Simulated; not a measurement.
**C5H8O (Methyl cyclopropyl ketone) at wB97X/6-31G(d) (spherical functions)**

What is the electronic atomisation energy of C5H8O (Methyl cyclopropyl ketone) at wB97X/6-31G* (spherical functions)? 

Program for the calculation: unnamed code.

34 further runs of the same task are left out: 34 set aside as unsound or not needed. Runs told in other sessions of the task aren't counted.

## Step 1: The structure to begin with

C5H8O has 14 atoms, charge 0, and is taken as a singlet. As SMILES, `CC(=O)C1CC1`. The shape is that of a PBE0-D4/def2-TZVP optimisation. This is one conformer, not always the lowest.

Bond lengths: C1–C2 1.503 Å, C2–O3 1.210 Å, C2–C4 1.484 Å, C4–C5 1.511 Å, C4–C6 1.511 Å, C5–C6 1.479 Å, C1–H7 1.088 Å, C1–H8 1.094 Å, C1–H9 1.094 Å, C4–H10 1.083 Å, C5–H11 1.082 Å, C5–H12 1.083 Å, C6–H13 1.083 Å, C6–H14 1.082 Å. Some angles: C1–C2–O3 122.1°, C1–C2–C4 116.3°, O3–C2–C4 121.7°, C2–C4–C5 117.1°, C2–C4–C6 117.1°, C5–C4–C6 58.6°, C4–C5–C6 60.7°, C4–C6–C5 60.7°, C2–C1–H7 110.3°, C2–C1–H8 109.9°.

## Step 2: A single-point energy at wB97X/6-31G(d) (spherical functions)

File run.yaml:

```yaml
crystal:
  periodic: [false, false, false]
  atoms:
    - {symbol: C, position_ang: [0.348090, -0.218680, 2.121730]}
    - {symbol: C, position_ang: [-0.044790, -0.612660, 0.725410]}
    - {symbol: O, position_ang: [-0.435710, -1.726020, 0.458330]}
    - {symbol: C, position_ang: [0.073060, 0.441780, -0.312770]}
    - {symbol: C, position_ang: [0.451760, -0.003860, -1.705710]}
    - {symbol: C, position_ang: [-0.938930, 0.418870, -1.434190]}
    - {symbol: H, position_ang: [0.224220, -1.060430, 2.800250]}
    - {symbol: H, position_ang: [-0.263720, 0.624050, 2.457040]}
    - {symbol: H, position_ang: [1.388110, 0.120650, 2.134190]}
    - {symbol: H, position_ang: [0.431610, 1.409280, 0.017080]}
    - {symbol: H, position_ang: [1.098600, 0.653830, -2.271830]}
    - {symbol: H, position_ang: [0.635580, -1.064970, -1.817890]}
    - {symbol: H, position_ang: [-1.689640, -0.358180, -1.363860]}
    - {symbol: H, position_ang: [-1.278270, 1.376320, -1.807790]}
basis:
  gaussian: {orbitals: 6-31G_st_-spherical.json}
hamiltonian: {xc: {name: wB97X}}
accuracy: high
output: {orbitals: {seedname: orbitals}}
```

The basis set 6-31G* is read from a file made from the Basis Set Exchange's data (not shown).

Command:

```bash
$ dft run run.yaml --threads 1 --pin off --max-ram 3480MiB --events-out events.jsonl --progress --plain --runs-dir runs
```

Standard output:

```text
Warning: RAYON_NUM_THREADS=1 ignored (pool sized by the plan → 1); use --threads N
Functional definition: wB97X
  name "wB97X"
  parameter omega = 0.3/bohr
  parameter cx = 0.157706
  parameter cx1 = 0.726479
  parameter cx2 = 1.04760
  parameter cx3 = -5.70635
  parameter cx4 = 13.2794
  parameter css1 = -4.33879
  parameter css2 = 18.2308
  parameter css3 = -31.7430
  parameter css4 = 17.2901
  parameter cos1 = 2.37031
  parameter cos2 = -11.3995
  parameter cos3 = 6.58405
  parameter cos4 = -3.78132
  exchange = spin_sum(e_x_unif_sr(omega)*poly(b97_u_x, 1 - cx, cx1, cx2, cx3, cx4)) + cx*exact_x_sr(omega)
      + exact_x_lr(omega)
  correlation = spin_sum(e_c_pw_same_spin*poly(b97_u_same, 1, css1, css2, css3, css4))
      + integral(e_c_pw_opposite_spin*poly(b97_u_opposite, 1, cos1, cos2, cos3, cos4))
2531 factors; integrals over basis functions are off by at most 3.4e-9 eV
404 factors; integrals over basis functions are off by at most 1.8e-9 eV
mean field evaluation 1: about -7355.1378 eV, gradient 4.7e1 eV
mean field evaluation 2: about -7354.8999 eV, gradient 5.4e1 eV
mean field evaluation 4: about -7359.7221 eV, gradient 2.0e0 eV
mean field evaluation 8: about -7359.9779 eV, gradient 1.6e-1 eV
mean field evaluation 16: about -7359.9780 eV, gradient 5.6e-5 eV
mean field -7359.97804700 eV, -270.4742044549 hartree, gradient 4.4e-8 eV, S^2 0.000000; 0 other end points of the search recorded, 0 dependent functions left out
reference -7359.97804462 eV, -270.4742043676 hartree; 23, 23 occupied and 77, 77 virtual orbitals, 2531 factors
Total energy: -7359.97804462 eV, -270.4742043676 hartree
```

Wall time 18 s (1 thread of AMD EPYC 9R45 (Zen 5), shared host); peak memory 0.69 GiB.

## Step 3: The C atom

File run.yaml:

```yaml
crystal:
  periodic: [false, false, false]
  atoms:
    - {symbol: C, position_ang: [0.000000, 0.000000, 0.000000]}
basis:
  gaussian:
    orbitals: 6-31G_st_-spherical.json
magnetization:
  spin_polarized: true
  initial_magnetization: 2
hamiltonian:
  xc: {name: wB97X}
accuracy: high
```

The basis set 6-31G* is read from a file made from the Basis Set Exchange's data (not shown).

Command:

```bash
$ dft run run.yaml --threads 1 --pin off --max-ram 3480MiB --events-out events.jsonl --progress --plain --runs-dir runs
```

Standard output, cut to the lines that bear on the results:

```text
Warning: RAYON_NUM_THREADS=1 ignored (pool sized by the plan → 1); use --threads N
[... 2 set-up lines as earlier in the session ...]
[...]
      + exact_x_lr(omega)
[...]
      + integral(e_c_pw_opposite_spin*poly(b97_u_opposite, 1, cos1, cos2, cos3, cos4))
96 factors; integrals over basis functions are off by at most 1.1e-9 eV
55 factors; integrals over basis functions are off by at most 1.7e-9 eV
[...]
mean field -1029.49055229 eV, -37.8330799828 hartree, gradient 4.4e-9 eV, S^2 2.003607; 0 other end points of the search recorded, 0 dependent functions left out
reference -1029.49055193 eV, -37.8330799696 hartree; 4, 2 occupied and 10, 12 virtual orbitals, 96 factors
Total energy: -1029.49055193 eV, -37.8330799696 hartree
```

It took 0.6 s on 1 thread of AMD EPYC 9R45 (Zen 5), shared host; peak memory 0.14 GiB.

## Step 4: The H atom

File in.yaml:

```yaml
crystal:
  periodic: [false, false, false]
  atoms:
    - symbol: H
      position_ang: [0.000000, 0.000000, 0.000000]
basis:
  gaussian:
    orbitals: "6-31G*"
magnetization:
  spin_polarized: true
  initial_magnetization: 1
hamiltonian:
  xc: {name: wB97X}
accuracy: high
```

Run the same way, it converges to -0.49932 Eh (log not shown).

## Step 5: The O atom

File molecule.yaml:

```yaml
crystal:
  periodic: [false, false, false]
  atoms:
    - {symbol: O, position_ang: [0.000000, 0.000000, 0.000000]}
basis:
  gaussian:
    orbitals: 6-31G_st_-spherical.json
magnetization:
  spin_polarized: true
  initial_magnetization: 2
hamiltonian:
  xc: {name: wB97X}
accuracy: high
```

The basis set 6-31G* is read from a file made from the Basis Set Exchange's data (not shown).

Run the same way, it converges to -75.04146 Eh (log not shown).

## Step 6: Summary of results

Level: wB97X/6-31G* (spherical functions).

| quantity | value |
| --- | --- |
| molecule: total energy | -270.47420 Eh |
| molecule: HOMO energy | -9.38 eV |
| molecule: LUMO energy | 2.38 eV |
| molecule: HOMO–LUMO gap | 11.75 eV |
| C atom: total energy | -37.83308 Eh |
| C atom: ⟨S²⟩ | 2.004 |
| H atom: total energy | -0.49932 Eh |
| H atom: ⟨S²⟩ | 0.750 |
| O atom: total energy | -75.04146 Eh |
| O atom: ⟨S²⟩ | 2.003 |
| electronic atomisation energy | 61.845 eV |

**Reading.** Taking the molecule apart into free atoms costs 61.85 eV (1426 kcal/mol), before zero-point energy and without spin-orbit coupling.
